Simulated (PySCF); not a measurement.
# C6H13N: a tour of settings, part 2 of 2

PySCF 2.14.0. Atoms count from 0.

### Step 5. J couplings: PBE0/6-31G*

The job: settings as JSON, then the geometry in Å.

```
{"job": {"kind": "j", "xc": "PBE0", "basis": "6-31G*", "scf": {"aux": "def2-universal-jkfit"}, "grid": 4}, "charge": 0, "multiplicity": 1}
C     -2.322246     1.069647     0.888720
N     -1.602966     0.057972     1.022007
C     -0.892909    -0.489790    -0.099223
C     -1.395752    -1.918404    -0.313792
C      0.605851    -0.487023     0.227223
C      1.180212     0.924566     0.315368
C      2.671972     0.906842     0.624049
H     -2.465281     1.609755    -0.056322
H     -2.846118     1.451670     1.753242
H     -1.065310     0.101231    -1.019326
H     -1.275024    -2.487786     0.603677
H     -0.834259    -2.398821    -1.110908
H     -2.450300    -1.911339    -0.580757
H      1.132969    -1.046425    -0.548344
H      0.751143    -0.998381     1.179960
H      0.652062     1.476482     1.095947
H      1.012964     1.444072    -0.631907
H      3.217928     0.378061    -0.154615
H      2.859166     0.407915     1.572078
H      3.060749     1.920435     0.687466
```

Level: PBE0/6-31G* indirect spin-spin coupling, non-relativistic, gas phase.

Log:

```text
final grid: 403728 points
cycle   1  E = -290.7749793923  dE =  6.024e-01  |g| = 4.615e-01  |ddm| = 3.792e+00
cycle   2  E = -290.7436292411  dE =  3.135e-02  |g| = 5.970e-01  |ddm| = 1.110e+00
cycle   3  E = -290.8303676584  dE = -8.674e-02  |g| = 1.354e-01  |ddm| = 6.623e-01
cycle   4  E = -290.8343374289  dE = -3.970e-03  |g| = 2.961e-02  |ddm| = 1.176e-01
cycle   5  E = -290.8345301474  dE = -1.927e-04  |g| = 5.905e-03  |ddm| = 3.116e-02
cycle   6  E = -290.8345386967  dE = -8.549e-06  |g| = 1.540e-03  |ddm| = 8.020e-03
cycle   7  E = -290.8345392961  dE = -5.994e-07  |g| = 2.531e-04  |ddm| = 1.757e-03
cycle   8  E = -290.8345393097  dE = -1.361e-08  |g| = 9.896e-05  |ddm| = 3.065e-04
cycle   9  E = -290.8345393120  dE = -2.221e-09  |g| = 2.374e-05  |ddm| = 1.010e-04
cycle  10  E = -290.8345393121  dE = -1.357e-10  |g| = 4.884e-06  |ddm| = 3.169e-05
converged SCF energy = -290.8345393121

Indirect spin-spin couplings (Hz)
  i      j    bonds     total        FC       PSO       DSO        SD
  0 C    1 N    1    -13.948   -18.979     7.021    -0.062    -1.929
  0 C    2 C    2     -4.913    -4.491    -0.371    -0.051         -
  0 C    3 C    3      5.346     5.289     0.127    -0.071         -
  0 C    4 C    3      4.979     4.927     0.115    -0.063         -
  0 C    5 C    4     -0.197    -0.210     0.010     0.002         -
  0 C    7 H    1    155.314   154.893    -0.423     0.843         -
  0 C    8 H    1    174.982   174.527    -0.327     0.782         -
  0 C    9 H    3      8.528     8.874    -0.427     0.081         -
  0 C   10 H    4     -0.410    -0.324     0.247    -0.333         -
  0 C   11 H    4      1.166     1.297     0.265    -0.395         -
  0 C   12 H    4     -0.444    -0.422     0.040    -0.062         -
  0 C   13 H    4      0.941     1.069     0.274    -0.402         -
  0 C   14 H    4     -0.397    -0.314     0.234    -0.316         -
  0 C   15 H    5      0.296     0.139    -0.082     0.239         -
  1 N    2 C    1     -4.310    -4.890     1.067    -0.116    -0.370
  1 N    3 C    2     -1.443    -1.592     0.091    -0.015     0.073
  1 N    4 C    2     -1.420    -1.554     0.083    -0.023     0.075
  1 N    5 C    3     -0.693    -0.687    -0.002    -0.017     0.013
  1 N    7 H    2      4.377     2.820     1.364     0.238    -0.045
  1 N    8 H    2     -7.217    -8.643     1.331     0.201    -0.106
  1 N    9 H    2      0.920     0.608     0.251     0.048     0.013
  1 N   10 H    3     -1.253    -1.325     0.140    -0.077     0.009
  1 N   11 H    3     -4.589    -4.703    -0.028     0.167    -0.024
  1 N   12 H    3     -0.730    -0.707    -0.069    -0.039     0.085
  1 N   13 H    3     -3.860    -3.975    -0.017     0.156    -0.024
  1 N   14 H    3     -1.358    -1.405     0.146    -0.103     0.003
  1 N   15 H    4     -0.151     0.034    -0.088    -0.173     0.076
  2 C    3 C    1     51.111    51.206    -0.329     0.234         -
  2 C    4 C    1     52.900    53.123    -0.496     0.272         -
  2 C    5 C    2     -0.609    -0.529    -0.129     0.049         -
  2 C    6 C    3      5.736     5.777     0.004    -0.045         -
  2 C    7 H    3     11.185    11.378    -0.280     0.087         -
  2 C    8 H    3     14.835    15.155     0.215    -0.535         -
  2 C    9 H    1    146.643   145.188     0.160     1.295         -
  2 C   10 H    2     -4.415    -4.445     0.043    -0.013         -
  2 C   11 H    2     -1.812    -1.838     0.046    -0.020         -
  2 C   12 H    2     -4.080    -4.058     0.010    -0.033         -
  2 C   13 H    2     -1.991    -2.034    -0.026     0.068         -
  2 C   14 H    2     -3.998    -4.065    -0.004     0.070         -
  2 C   15 H    3      1.351     1.329    -0.110     0.132         -
  2 C   16 H    3      2.143     2.094    -0.128     0.177         -
  2 C   17 H    4     -0.305    -0.251     0.088    -0.142         -
  2 C   18 H    4     -0.326    -0.280     0.112    -0.158         -
  2 C   19 H    4      1.072     1.149     0.151    -0.228         -
  3 C    4 C    2     -0.789    -0.689    -0.125     0.024         -
  3 C    5 C    3      4.514     4.552     0.018    -0.056         -
  3 C    7 H    4     -1.514    -1.451     0.112    -0.175         -
  3 C    8 H    4     -1.900    -1.800     0.213    -0.313         -
  3 C    9 H    2     -0.872    -0.828     0.041    -0.085         -
  3 C   10 H    1    143.040   141.495     0.779     0.766         -
  3 C   11 H    1    138.816   137.147     0.927     0.742         -
  3 C   12 H    1    140.473   138.837     0.893     0.743         -
  3 C   13 H    3      2.735     2.676    -0.045     0.104         -
  3 C   14 H    3      1.644     1.618    -0.021     0.046         -
  3 C   15 H    4     -0.389    -0.318     0.177    -0.249         -
  3 C   16 H    4     -0.336    -0.287     0.145    -0.194         -
  4 C    5 C    1     49.370    49.558    -0.416     0.228         -
  4 C    6 C    2     -0.320    -0.195    -0.140     0.016         -
  4 C    7 H    4     -1.331    -1.284     0.113    -0.160         -
  4 C    8 H    4     -1.604    -1.506     0.197    -0.295         -
  4 C    9 H    2     -0.576    -0.602     0.005     0.022         -
  4 C   10 H    3      2.038     2.003    -0.048     0.084         -
  4 C   11 H    3      2.048     2.008    -0.060     0.100         -
  4 C   12 H    3      8.342     8.498     0.238    -0.394         -
  4 C   13 H    1    143.701   141.988     0.668     1.044         -
  4 C   14 H    1    147.344   145.754     0.525     1.065         -
  4 C   15 H    2     -3.840    -3.876     0.055    -0.019         -
  4 C   16 H    2     -3.438    -3.434     0.040    -0.044         -
  4 C   17 H    3      1.988     1.957    -0.037     0.068         -
  4 C   18 H    3      2.161     2.131    -0.045     0.074         -
  4 C   19 H    3      9.581     9.744     0.226    -0.389         -
  5 C    6 C    1     46.200    46.119    -0.097     0.178         -
  5 C    7 H    5      0.157     0.137    -0.025     0.045         -
  5 C    9 H    3      3.246     3.130    -0.044     0.160         -
  5 C   10 H    4     -0.296    -0.237     0.149    -0.207         -
  5 C   12 H    4      1.263     1.349     0.192    -0.278         -
  5 C   13 H    2     -3.486    -3.495     0.073    -0.064         -
  5 C   14 H    2     -3.399    -3.429     0.078    -0.048         -
  5 C   15 H    1    145.437   143.770     0.682     0.986         -
  5 C   16 H    1    143.061   141.313     0.783     0.965         -
  5 C   17 H    2     -4.009    -4.012     0.165    -0.162         -
  5 C   18 H    2     -3.944    -3.961     0.175    -0.158         -
  5 C   19 H    2     -3.476    -3.468     0.169    -0.177         -
  6 C    9 H    4     -0.340    -0.293     0.135    -0.182         -
  6 C   12 H    5      0.165     0.232     0.163    -0.229         -
  6 C   13 H    3      2.203     2.172    -0.008     0.039         -
  6 C   14 H    3      1.983     1.955    -0.013     0.040         -
  6 C   15 H    2     -3.946    -3.932     0.156    -0.170         -
  6 C   16 H    2     -3.852    -3.835     0.165    -0.182         -
  6 C   17 H    1    138.838   137.156     1.001     0.681         -
  6 C   18 H    1    139.370   137.706     0.983     0.682         -
  6 C   19 H    1    137.731   136.039     1.040     0.652         -
  7 H    8 H    2     12.958    14.326     1.790    -3.158         -
  7 H    9 H    4      0.490    -0.153    -1.457     2.100         -
  7 H   10 H    5     -0.522     0.028     0.771    -1.321         -
  7 H   11 H    5     -0.883    -0.490     0.558    -0.951         -
  7 H   13 H    5     -0.643    -0.248     0.603    -0.998         -
  7 H   14 H    5     -0.490     0.039     0.776    -1.305         -
  7 H   15 H    6      0.190     0.087    -0.352     0.455         -
  7 H   16 H    6      0.223     0.007    -0.481     0.696         -
  7 H   17 H    7     -0.250    -0.023     0.378    -0.605         -
  7 H   18 H    7     -0.257     0.001     0.413    -0.671         -
  7 H   19 H    7     -0.170    -0.027     0.220    -0.363         -
  8 H    9 H    4     -1.937    -1.077     0.923    -1.783         -
  8 H   10 H    5     -0.351     0.053     0.528    -0.932         -
  8 H   11 H    5     -0.720    -0.136     0.889    -1.473         -
  8 H   13 H    5     -0.532     0.046     0.915    -1.493         -
  8 H   14 H    5     -0.329     0.053     0.496    -0.878         -
  8 H   16 H    6     -0.348    -0.012     0.398    -0.734         -
  8 H   17 H    7     -0.356    -0.033     0.512    -0.835         -
  8 H   18 H    7     -0.189     0.002     0.265    -0.456         -
  8 H   19 H    7     -0.236    -0.037     0.283    -0.482         -
  9 H   10 H    3      9.778    10.865     1.549    -2.637         -
  9 H   11 H    3      1.261     1.501    -0.028    -0.212         -
  9 H   12 H    3      3.650     3.848    -0.116    -0.083         -
  9 H   13 H    3      1.011     1.185    -0.065    -0.109         -
  9 H   14 H    3      8.398     9.416     1.511    -2.529         -
  9 H   15 H    4     -0.338    -0.209    -0.025    -0.104         -
  9 H   16 H    4      0.332    -0.292    -1.253     1.878         -
  9 H   17 H    5     -0.157     0.010     0.262    -0.429         -
  9 H   18 H    5     -0.307     0.060     0.669    -1.036         -
  9 H   19 H    5     -0.379    -0.124     0.465    -0.721         -
 10 H   11 H    2    -16.334   -15.226     1.338    -2.445         -
 10 H   12 H    2    -16.496   -15.426     1.298    -2.368         -
 10 H   13 H    4     -0.505    -0.298     0.046    -0.252         -
 10 H   14 H    4      0.268    -0.206    -1.010     1.484         -
 10 H   15 H    5     -0.231     0.017     0.456    -0.704         -
 10 H   16 H    5     -0.272     0.129     0.730    -1.132         -
 10 H   19 H    6     -0.252     0.030     0.518    -0.799         -
 11 H   12 H    2    -16.009   -14.897     1.368    -2.480         -
 11 H   13 H    4      0.339    -0.220    -1.159     1.719         -
 11 H   14 H    4     -0.533    -0.266     0.168    -0.435         -
 11 H   15 H    5     -0.378     0.025     0.722    -1.126         -
 11 H   18 H    6     -0.158    -0.000     0.306    -0.463         -
 11 H   19 H    6     -0.235     0.032     0.482    -0.750         -
 12 H   13 H    4     -0.391     0.175     0.824    -1.389         -
 12 H   14 H    4     -0.944    -0.362     0.891    -1.473         -
 12 H   15 H    5     -0.465    -0.111     0.687    -1.041         -
 12 H   16 H    5     -0.418    -0.126     0.539    -0.830         -
 12 H   17 H    6     -0.264     0.006     0.497    -0.766         -
 12 H   18 H    6     -0.249     0.037     0.535    -0.821         -
 13 H   14 H    2    -15.574   -14.835     0.988    -1.727         -
 13 H   15 H    3     10.995    12.081     1.520    -2.606         -
 13 H   16 H    3      2.932     3.161    -0.038    -0.192         -
 13 H   17 H    4      0.181    -0.264    -0.976     1.421         -
 13 H   18 H    4     -0.488    -0.220     0.131    -0.399         -
 13 H   19 H    4     -0.844    -0.243     0.841    -1.441         -
 14 H   15 H    3      3.214     3.382    -0.149    -0.019         -
 14 H   16 H    3     10.692    11.780     1.531    -2.619         -
 14 H   17 H    4     -0.507    -0.224     0.148    -0.431         -
 14 H   18 H    4      0.188    -0.260    -1.005     1.454         -
 14 H   19 H    4     -0.856    -0.264     0.817    -1.408         -
 15 H   16 H    2    -15.481   -14.704     1.019    -1.795         -
 15 H   17 H    3     12.151    13.314     1.582    -2.745         -
 15 H   18 H    3      3.027     3.349     0.045    -0.367         -
 15 H   19 H    3      2.828     3.158     0.027    -0.357         -
 16 H   17 H    3      3.088     3.431     0.080    -0.423         -
 16 H   18 H    3     11.977    13.155     1.605    -2.784         -
 16 H   19 H    3      2.659     3.010     0.061    -0.412         -
 17 H   18 H    2    -16.139   -15.017     1.405    -2.527         -
 17 H   19 H    2    -16.397   -15.235     1.459    -2.622         -
 18 H   19 H    2    -16.553   -15.389     1.454    -2.618         -
```

It took 37 s on 1 thread of Arm Neoverse V1, shared host; peak memory 0.76 GiB.

This basis has no tight s functions, so the Fermi-contact terms are rough.

This run: J(C0,H8) 175.0 Hz, J(C0,H7) 155.3 Hz, J(C4,H14) 147.3 Hz (means over like pairs).

### Step 6. NMR shieldings: mPW1PW91/6-31G

Same as in step 5 but for these lines:

```diff
@@ -1,2 +1,2 @@
-{"job": {"kind": "j", "xc": "PBE0", "basis": "6-31G*", "scf": {"aux": "def2-universal-jkfit"}, "grid": 4}, "charge": 0, "multiplicity": 1}
+{"job": {"kind": "nmr", "xc": "mPW1PW91", "basis": "6-31G", "pop": true}, "charge": 0, "multiplicity": 1}
 C     -2.322246     1.069647     0.888720
```

Level: GIAO mPW1PW91/6-31G NMR shielding, non-relativistic, gas phase.

Log:

```text
coarse grid: 15640 points
cycle   1  E = -291.0491671950  dE =  6.777e-01  |g| = 4.487e-01  |ddm| = 3.820e+00
cycle   2  E = -291.0133466660  dE =  3.582e-02  |g| = 5.996e-01  |ddm| = 1.177e+00
cycle   3  E = -291.1020880615  dE = -8.874e-02  |g| = 1.351e-01  |ddm| = 7.093e-01
cycle   4  E = -291.1062612113  dE = -4.173e-03  |g| = 2.403e-02  |ddm| = 1.249e-01
cycle   5  E = -291.1063896548  dE = -1.284e-04  |g| = 5.183e-03  |ddm| = 3.049e-02
cycle   6  E = -291.1063971083  dE = -7.453e-06  |g| = 5.995e-04  |ddm| = 7.146e-03
final grid: 148080 points
cycle   7  E = -291.0463941387  dE = -2.949e-05  |g| = 7.308e-03  |ddm| = 2.874e-02
cycle   8  E = -291.0463911461  dE =  2.993e-06  |g| = 8.113e-03  |ddm| = 1.657e-02
cycle   9  E = -291.0464083320  dE = -1.719e-05  |g| = 1.627e-03  |ddm| = 9.544e-03
cycle  10  E = -291.0464089592  dE = -6.272e-07  |g| = 1.822e-04  |ddm| = 1.475e-03
cycle  11  E = -291.0464089656  dE = -6.401e-09  |g| = 7.050e-05  |ddm| = 2.647e-04
cycle  12  E = -291.0464089670  dE = -1.353e-09  |g| = 1.087e-05  |ddm| = 9.994e-05
cycle  13  E = -291.0464089670  dE = -3.342e-11  |g| = 2.900e-06  |ddm| = 1.865e-05
converged SCF energy = -291.0464089670

GIAO shielding tensors (ppm)
atom      isotropic    diamagn.    paramagn.     s11        s22        s33       span
  0 C       58.873     258.219    -199.347    -31.426     71.469    136.575    168.001
  1 N     -128.440     325.703    -454.143   -485.987   -143.268    243.934    729.921
  2 C      130.822     242.242    -111.420    115.633    120.403    156.431     40.798
  3 C      174.640     247.173     -72.533    156.063    170.048    197.811     41.748
  4 C      159.524     243.612     -84.088    141.384    153.072    184.116     42.731
  5 C      177.573     244.519     -66.946    164.970    179.639    188.110     23.139
  6 C      184.617     244.901     -60.283    174.767    178.426    200.659     25.892
  7 H       24.699      31.498      -6.800     21.030     25.644     27.422      6.392
  8 H       25.342      29.542      -4.200     24.285     24.586     27.155      2.870
  9 H       29.705      32.406      -2.701     25.886     30.780     32.449      6.563
 10 H       31.140      30.316       0.824     27.646     29.722     36.052      8.407
 11 H       31.773      30.452       1.321     27.511     30.290     37.519     10.008
 12 H       31.883      30.532       1.352     27.553     29.510     38.587     11.034
 13 H       31.417      32.365      -0.948     26.519     32.823     34.909      8.389
 14 H       30.953      32.059      -1.106     26.945     31.810     34.104      7.159
 15 H       31.618      31.849      -0.231     25.564     32.956     36.334     10.771
 16 H       31.876      31.860       0.015     26.588     32.139     36.900     10.312
 17 H       32.036      29.593       2.443     27.705     30.441     37.961     10.255
 18 H       32.080      29.526       2.553     27.814     30.361     38.065     10.251
 19 H       31.887      29.392       2.495     27.101     29.233     39.326     12.225
```

Wall time 11 s (1 thread of Arm Neoverse V1, shared host); peak memory 0.56 GiB.

Key values: δ C0 142.4, C2 70.5, C4 41.8, C3 26.7, H7 8.41, H8 7.76 ppm.

### Step 7. Run by run: NMR shifts

Shifts (ppm) of some atoms, chosen among heavy atoms and hydrogens apart, with basis size and wall time:

| run | C0 | C2 | C4 | C5 | C6 | H7 | H14 | functions | time |
| --- | --- | --- | --- | --- | --- | --- | --- | --- | --- |
| OLYP/pcSseg-1 in methanol | 149.6 | 74.2 | 45.7 | 28.0 | 17.8 | 7.86 | 1.48 | 184 | 35 s |
| mPW1PW91/6-31G | 142.4 | 70.5 | 41.8 | 23.7 | 16.7 | 8.41 | 2.15 | 89 | 11 s |

### Step 8. Run by run: spin-spin couplings

Couplings (Hz), each a mean over the pairs like the one named, with basis size and wall time:

```
                   run  C0–H8  C0–H7  C2–H9  C4–H14  C4–H13  C5–H15  C5–H16  functions  time
CAM-B3LYP/ANO-RCC-VDZP  154.9  138.2  120.5   111.6   107.7   107.1   104.7        163  72 s
           PBE0/6-31G*  175.0  155.3  146.6   147.3   143.7   145.4   143.1        124  37 s
```

### Step 9. What came out

What follows sums up all 2 parts.

| quantity | value |
| --- | --- |
| largest coupling of the table (CAM-B3LYP/ANO-RCC-VDZP) | 1J(C,H) C0–H8, 154.9 Hz |
| 13C shifts against TMS (OLYP/pcSseg-1, methanol) | 149.6, 74.2, 45.7, 28.0, 27.5, 17.8 ppm |
| 1H shifts against TMS (OLYP/pcSseg-1, methanol, means over atoms taken as alike) | 7.86, 7.23, 3.03, 1.54, 1.48, 1.29, 1.21, 1.08, 1.00 ppm |
| shieldings of N (OLYP/pcSseg-1, methanol) | N1 -128.5 ppm |
| range of the shift of C0 | 142.4 to 149.6 ppm |
| range of J(C0,H8), mean over like pairs | 154.9 to 175.0 Hz |
| property runs in this session | 5, of which 1 failed and 0 gave unsound results |

**Reading.** Single values in the summary come from the first run of each kind that ended normally (OLYP/pcSseg-1; CAM-B3LYP/ANO-RCC-VDZP), which need not be the best level. In the run at CAM-B3LYP/ANO-RCC-VDZP, the largest coupling of the table is C0–H8, 154.9 Hz, of which the Fermi-contact term gives 154.4 Hz. Couplings across rotatable bonds belong to this one conformer; where others are populated, the observed values are averages. At OLYP/pcSseg-1: The widest tensor belongs to N1: span 659 ppm, with a paramagnetic part of -458 ppm. Among the atoms with a shift in every run: Across the 2 runs the shift of C0 moves most, between 142.4 (mPW1PW91/6-31G) and 149.6 ppm (OLYP/pcSseg-1 in methanol). The coupling C0–H8, as a mean over pairs of its kind, runs from 154.9 Hz (CAM-B3LYP/ANO-RCC-VDZP) to 175.0 Hz (PBE0/6-31G*). Couplings from bases without tight functions are rough.
